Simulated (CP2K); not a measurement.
# GeS (germanium sulfide) at B3LYP/aug-cc-pVTZ

Aim: the energy change on altering one bond length of GeS (germanium sulfide) at B3LYP/aug-cc-pVTZ, from 2 runs. 

Program for the calculation: CP2K 2026.2.

## 1. Starting point

The species is GeS (2 atoms), meant as a singlet with charge 0. As SMILES, `[S+]#[Ge-]`. The bond length is the measured one.

Bond lengths: S1–Ge2 2.012 Å.

## 2. A single-point energy at B3LYP/aug-cc-pVTZ

The input, gas.inp:

```
&global
  project_name gas
  run_type ENERGY
  print_level MEDIUM
&end global

&force_eval
  method Quickstep
  &dft
    basis_set_file_name ./aug_cc_pvtz.basis
    potential_file_name POTENTIAL
    &qs
      method GAPW
      eps_default 1.0E-10
    &end qs
    &mgrid
      cutoff 280
      rel_cutoff 50
      ngrids 4
    &end mgrid
    &poisson
      periodic NONE
      poisson_solver WAVELET
    &end poisson
    &scf
      scf_guess ATOMIC
      eps_scf 1.0E-05
      max_scf 40
      &ot
        minimizer DIIS
        preconditioner FULL_ALL
      &end ot
      &outer_scf
        eps_scf 1.0E-05
        max_scf 5
      &end outer_scf
    &end scf
    &xc
      &xc_functional
        &hyb_gga_xc_b3lyp
        &end hyb_gga_xc_b3lyp
      &end xc_functional
      &hf
        fraction 0.2
        &screening
          eps_schwarz 1.0E-10
        &end screening
        &memory
          max_memory 1050
        &end memory
      &end hf
    &end xc
    &print
      &moments
        periodic F
        reference COM
        max_moment 1
      &end moments
      &mo_cubes
        nlumo 2
        nhomo -1
        write_cube F
      &end mo_cubes
      &lowdin ON
      &end lowdin
      &hirshfeld OFF
      &end hirshfeld
    &end print
  &end dft
  &subsys
    &cell
      abc 13.6 13.6 13.6
      periodic NONE
    &end cell
    &coord
      S      6.800000     6.800000     5.793957
      Ge     6.800000     6.800000     7.806043
    &end coord
    &kind S
      basis_set aug-cc-pVTZ
      potential ALL
      lebedev_grid 194
      radial_grid 100
    &end kind
    &kind Ge
      basis_set aug-cc-pVTZ
      potential ALL
      lebedev_grid 194
      radial_grid 100
    &end kind
  &end subsys
&end force_eval
```

Launch:

```sh
$ OMP_NUM_THREADS=1 cp2k.psmp -i gas.inp -o gas.out
```

Output:

```text
CP2K| version string:                                       CP2K version 2026.2
[...]
 GLOBAL| Method name                                                        CP2K
[...]
 GLOBAL| Run type                                                         ENERGY
[...]
 DFT| Spin restricted Kohn-Sham (RKS) calculation                            RKS
 DFT| Multiplicity                                                             1
[...]
 DFT| Charge                                                                   0
[...]
 FUNCTIONAL| HYB_GGA_XC_B3LYP:
[...]
 QS| Method:                                                                GAPW
[...]
 QS| Density cutoff [a.u.]:                                                140.0
[...]
 QS| Relative density cutoff [a.u.]:                                        25.0
[...]
                             - Atoms:                                          2
[...]
                             - Spherical basis functions:                    109
[...]
 Number of electrons:                                                         48
[...]
     1 OT DIIS     0.15E+00  305.3     0.55407053     -2379.7740119081 -2.38E+03
[...]
     8 OT DIIS     0.15E+00    8.3     0.00000488     -2475.3500522152 -6.69E-08
  *** SCF run converged in     8 steps ***
[...]
  Overlap energy of the core charge distribution:               0.00000367346782
  Self energy of the core charge distribution:               -706.87880097412017
  Core Hamiltonian energy:                                  -1932.36331378700243
  Hartree energy:                                              89.50724978584029
  Exchange-correlation energy:                                -14.01359018614291
  Hartree-Fock Exchange energy:                               -20.47250945489771
[...]
                     Mulliken Population Analysis
 #  Atom  Element  Kind  Atomic population                           Net charge
       1     S        1         16.272235                             -0.272235
       2     Ge       2         31.727765                              0.272235
 # Total charge                             48.000000                 -0.000000
[...]
  Dipole moment [Debye]
    X= -0.1035602E-04 Y=  0.2270921E-04 Z=  0.2191574E+01  Total=      2.1915740
[...]
 HOMO - LUMO gap [eV] :    5.133207
 ENERGY| Total FORCE_EVAL ( QS ) energy [hartree]          -2475.350052215244887
[...]
```

Wall time 12 min (1 thread of Arm Neoverse N1, shared host); peak memory 1.3 GiB.

## 3. The distorted shape at the same level

The input, molecule.xyz:

```xyz
2

S      0.000000     0.000000    -1.006014
Ge     0.000000     0.000000     2.012086
```

The input, molecule.inp:

```
&GLOBAL
  PROJECT molecule
  RUN_TYPE ENERGY
  PRINT_LEVEL MEDIUM
&END

&FORCE_EVAL
  METHOD QUICKSTEP
  &DFT
    BASIS_SET_FILE_NAME ./aug_cc_pvtz.basis
    POTENTIAL_FILE_NAME POTENTIAL
    &QS
      METHOD GAPW
      EPS_DEFAULT 1.0E-10
    &END
    &MGRID
      CUTOFF 280
      REL_CUTOFF 50
      NGRIDS 4
    &END
    &POISSON
      PERIODIC NONE
      POISSON_SOLVER WAVELET
    &END
    &SCF
      SCF_GUESS ATOMIC
      EPS_SCF 1.0E-05
      MAX_SCF 40
      &OT
        MINIMIZER DIIS
        PRECONDITIONER FULL_ALL
      &END
      &OUTER_SCF
        EPS_SCF 1.0E-05
        MAX_SCF 5
      &END
    &END
    &XC
      &XC_FUNCTIONAL
        &HYB_GGA_XC_B3LYP
        &END
      &END
      &HF
        FRACTION 0.2
        &SCREENING
          EPS_SCHWARZ 1.0E-10
        &END
        &MEMORY
          MAX_MEMORY 1050
        &END
      &END
    &END
    &PRINT
      &MOMENTS
        PERIODIC F
        REFERENCE COM
        MAX_MOMENT 1
      &END
      &MO_CUBES
        NLUMO 2
        NHOMO -1
        WRITE_CUBE F
      &END
      &LOWDIN ON
      &END
      &HIRSHFELD OFF
      &END
      &MO_MOLDEN ON
        NDIGITS 8
        NLUMO 2
      &END
    &END
  &END
  &SUBSYS
    &CELL
      ABC 14.6 14.6 14.6
      PERIODIC NONE
    &END
    &TOPOLOGY
      COORD_FILE_NAME molecule.xyz
      COORD_FILE_FORMAT XYZ
      &CENTER_COORDINATES
      &END
    &END
    &KIND S
      BASIS_SET aug-cc-pVTZ
      POTENTIAL ALL
      LEBEDEV_GRID 194
      RADIAL_GRID 100
    &END
    &KIND Ge
      BASIS_SET aug-cc-pVTZ
      POTENTIAL ALL
      LEBEDEV_GRID 194
      RADIAL_GRID 100
    &END
  &END
&END
```

Launch:

```sh
$ OMP_NUM_THREADS=1 cp2k.psmp -i molecule.inp -o molecule.out
```

Output:

```text
CP2K| version string:                                       CP2K version 2026.2
[...]
 GLOBAL| Method name                                                        CP2K
[...]
 GLOBAL| Run type                                                         ENERGY
[...]
 DFT| Spin restricted Kohn-Sham (RKS) calculation                            RKS
 DFT| Multiplicity                                                             1
[...]
 DFT| Charge                                                                   0
[...]
 FUNCTIONAL| HYB_GGA_XC_B3LYP:
[...]
 QS| Method:                                                                GAPW
[...]
 QS| Density cutoff [a.u.]:                                                140.0
[...]
 QS| Relative density cutoff [a.u.]:                                        25.0
[...]
                             - Atoms:                                          2
[...]
                             - Spherical basis functions:                    109
[...]
 Number of electrons:                                                         48
[...]
     1 OT DIIS     0.15E+00  284.6     0.51619620     -2389.6146491633 -2.39E+03
[...]
    18 OT DIIS     0.15E+00    8.6     0.00000538     -2475.2061230942 -6.02E-07
  *** SCF run converged in    18 steps ***
[...]
  Overlap energy of the core charge distribution:               0.00000000000001
  Self energy of the core charge distribution:               -706.87880097412017
  Core Hamiltonian energy:                                  -1932.63147304471295
  Hartree energy:                                              89.83288619210623
  Exchange-correlation energy:                                -13.87080199854736
  Hartree-Fock Exchange energy:                               -20.41727477035607
[...]
                     Mulliken Population Analysis
 #  Atom  Element  Kind  Atomic population                           Net charge
       1     S        1         16.479538                             -0.479538
       2     Ge       2         31.520462                              0.479538
 # Total charge                             48.000000                 -0.000000
[...]
  Dipole moment [Debye]
    X=  0.1051059E-04 Y= -0.9387851E-05 Z=  0.5644030E+01  Total=      5.6440305
[...]
 HOMO - LUMO gap [eV] :    1.857660
 ENERGY| Total FORCE_EVAL ( QS ) energy [hartree]          -2475.206123094181294
[...]
```

Wall time 13 min (1 thread of Arm Neoverse N1, shared host); peak memory 1.5 GiB.

## 4. Outcome

Level: B3LYP/aug-cc-pVTZ.

| quantity | value |
| --- | --- |
| first shape: total energy | -2475.35005 Eh |
| first shape: dipole moment | 2.19 D |
| first shape: HOMO energy | -7.75 eV |
| first shape: LUMO energy | -2.62 eV |
| first shape: HOMO–LUMO gap | 5.13 eV |
| distorted shape: total energy | -2475.20612 Eh |
| distorted shape: dipole moment | 5.64 D |
| distorted shape: HOMO energy | -6.19 eV |
| distorted shape: LUMO energy | -4.34 eV |
| distorted shape: HOMO–LUMO gap | 1.86 eV |
| energy change with the S1–Ge2 bond stretched from 2.012 to 3.018 Å | 3.917 eV |

**Reading.** With the S1–Ge2 bond stretched from 2.012 to 3.018 Å the energy rises by 3.92 eV (90 kcal/mol). The first shape isn't relaxed at this level, so the change isn't measured from a minimum. A restricted reference can't describe the breaking bond well at this length.
